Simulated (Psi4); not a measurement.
# UPBE/cc-pVTZ (sweep point 2) run of AlBrCl (SMILES [Cl][Al][Br])

Aim: the vertical ionisation energy of AlBrCl at UPBE/cc-pVTZ (sweep point 2), from 2 runs. 

The calculation is run with Psi4 1.11.

## (1) Starting point

AlBrCl has 3 atoms, charge 0, and is taken as a doublet. SMILES: `[Cl][Al][Br]`. Geometry: relaxed at PBE0-D4/def2-TZVP.

Bond lengths: Cl1–Al2 2.102 Å, Al2–Br3 2.266 Å. Angles: Cl1–Al2–Br3 118.9°.

## (2) A single-point energy at UPBE/cc-pVTZ (sweep point 2)

Input file job.inp:

```
memory 1600 MB

molecule mol {
  0 2
  Cl     0.439900     1.761100     0.423900
  Al    -0.648100     0.131300    -0.337700
  Br     0.197100    -1.957200    -0.099400
  units angstrom
  symmetry c1
}

set basis cc-pVTZ
set reference uks
set puream true
set scf_type pk
set dft_radial_points 99
set dft_spherical_points 590
set maxiter 150

energy_value, wavefunction = energy('pbe', return_wfn=True)
```

On the command line:

```bash
$ psi4 job.inp job.out -n 1
```

job.out:

```text
[...]
  Running in c1 symmetry.
[...]
  Nuclear repulsion =  245.578057614561999
[...]
  Multiplicity = 2
[...]
  Nalpha       = 33
  Nbeta        = 32
[...]
    Number of basis functions: 111
[...]
   @UKS iter   1: -3275.86872975161168   -1.16550e+00   1.18179e-02 ADIIS/DIIS
[...]
   @UKS iter  10: -3276.24861747371870   -4.32406e-08   4.31604e-07 DIIS
[...]
   @S^2 Observed:                7.519785352E-01
[...]
    Orbital Energies [Eh]
    ---------------------
    Alpha Occupied:
       1A   -481.024153     2A   -100.699123     3A    -61.829450
       4A    -55.742613     5A    -55.740936     6A    -55.740631
       7A    -55.467382     8A     -9.184362     9A     -8.420228
      10A     -7.005682    11A     -7.001512    12A     -7.000808
      13A     -6.292562    14A     -6.287554    15A     -6.286600
      16A     -3.998671    17A     -2.604250    18A     -2.600990
      19A     -2.599237    20A     -2.496514    21A     -2.495196
      22A     -2.494523    23A     -2.490697    24A     -2.490662
      25A     -0.750995    26A     -0.712686    27A     -0.400291
      28A     -0.341420    29A     -0.309812    30A     -0.309029
      31A     -0.284175    32A     -0.278244    33A     -0.205656
[...]
  @UKS Final Energy: -3276.24861747371870
   => Energetics <=
    Nuclear Repulsion Energy =            245.5780576145619989
    One-Electron Energy =               -5044.3092568447391386
    Two-Electron Energy =                1659.9808961401540728
    DFT Exchange-Correlation Energy =    -137.4983143836952877
    Empirical Dispersion Energy =           0.0000000000000000
    VV10 Nonlocal Energy =                  0.0000000000000000
    Total Energy =                      -3276.2486174737186957
[...]
 Multipole Moments:
 ------------------------------------------------------------------------------------
     Multipole            Electronic (a.u.)      Nuclear  (a.u.)        Total (a.u.)
 ------------------------------------------------------------------------------------
 L = 1.  Multiply by 2.5417464519 to convert [e a0] to [Debye]
 Dipole X            :         -0.3611254           -0.1342172           -0.4953426
 Dipole Y            :         -8.2331546            8.2814598            0.0483052
 Dipole Z            :          0.0000000           -0.0000000            0.0000000
 Magnitude           :                                                    0.4976924
[...]
```

It took 54 s on 1 thread of Intel Xeon Platinum 8488C (Sapphire Rapids), shared host; peak memory 1.4 GiB.

## (3) The singlet cation at the same level

Input file job.dat:

```
memory 1600 MB

molecule {
  1 1
  Cl     0.439900     1.761100     0.423900
  Al    -0.648100     0.131300    -0.337700
  Br     0.197100    -1.957200    -0.099400
  units angstrom
  symmetry c1
}

set puream true
set scf_type pk
set dft_radial_points 99
set dft_spherical_points 590

result, w = energy('pbe/cc-pVTZ', return_wfn=True)
```

On the command line:

```bash
$ psi4 job.dat job.out -n 1
```

job.out:

```text
[...]
  Running in c1 symmetry.
[...]
  Nuclear repulsion =  245.578057614561999
[...]
  Multiplicity = 1
[...]
  Nalpha       = 32
  Nbeta        = 32
[...]
    Number of basis functions: 111
[...]
   @RKS iter   1: -3275.57967696364540   -8.76446e-01   1.15050e-02 ADIIS/DIIS
[...]
   @RKS iter  10: -3275.93467500812767   -2.51140e-07   7.95562e-07 DIIS
[...]
    Orbital Energies [Eh]
    ---------------------
    Doubly Occupied:
       1A   -481.251952     2A   -100.926525     3A    -62.055897
       4A    -55.970254     5A    -55.966930     6A    -55.966732
       7A    -55.750800     8A     -9.408520     9A     -8.645495
      10A     -7.232009    11A     -7.224753    12A     -7.224322
      13A     -6.521094    14A     -6.510889    15A     -6.510342
      16A     -4.276755    17A     -2.881784    18A     -2.880839
      19A     -2.874925    20A     -2.723773    21A     -2.721186
      22A     -2.720858    23A     -2.713311    24A     -2.713296
      25A     -0.963469    26A     -0.926746    27A     -0.616545
      28A     -0.555671    29A     -0.515195    30A     -0.514500
      31A     -0.488487    32A     -0.483213
[...]
  @RKS Final Energy: -3275.93467500812767
   => Energetics <=
    Nuclear Repulsion Energy =            245.5780576145619989
    One-Electron Energy =               -5029.3180619997110625
    Two-Electron Energy =                1645.0054090638041089
    DFT Exchange-Correlation Energy =    -137.2000796867821748
    Empirical Dispersion Energy =           0.0000000000000000
    VV10 Nonlocal Energy =                  0.0000000000000000
    Total Energy =                      -3275.9346750081276696
[...]
 Multipole Moments:
 ------------------------------------------------------------------------------------
     Multipole            Electronic (a.u.)      Nuclear  (a.u.)        Total (a.u.)
 ------------------------------------------------------------------------------------
 L = 1.  Multiply by 2.5417464519 to convert [e a0] to [Debye]
 Dipole X            :         -1.5393449           -0.1342172           -1.6735621
 Dipole Y            :         -7.1655299            8.2814598            1.1159299
 Dipole Z            :          0.0000000           -0.0000000            0.0000000
 Magnitude           :                                                    2.0114944
[...]
```

Run time: 49 s. Hardware: 1 thread of Intel Xeon Platinum 8488C (Sapphire Rapids), shared host; peak memory 1.4 GiB.

## (4) What came out

Level: UPBE/cc-pVTZ (sweep point 2).

| quantity | value |
| --- | --- |
| doublet AlBrCl: total energy | -3276.24862 Eh |
| doublet AlBrCl: dipole moment | 1.27 D |
| doublet AlBrCl: HOMO energy (highest over α and β) | -5.60 eV |
| doublet AlBrCl: LUMO energy (lowest over α and β) | -4.15 eV |
| doublet AlBrCl: ⟨S²⟩ | 0.752 |
| singlet cation: total energy | -3275.93468 Eh |
| singlet cation: HOMO energy | -13.15 eV |
| singlet cation: LUMO energy | -11.29 eV |
| singlet cation: HOMO–LUMO gap | 1.86 eV |
| vertical ionisation energy (to the singlet cation) | 8.543 eV |

**Reading.** The vertical ionisation energy comes to 8.54 eV (197 kcal/mol). Only the singlet of the ionised species was computed; a triplet could lie lower.
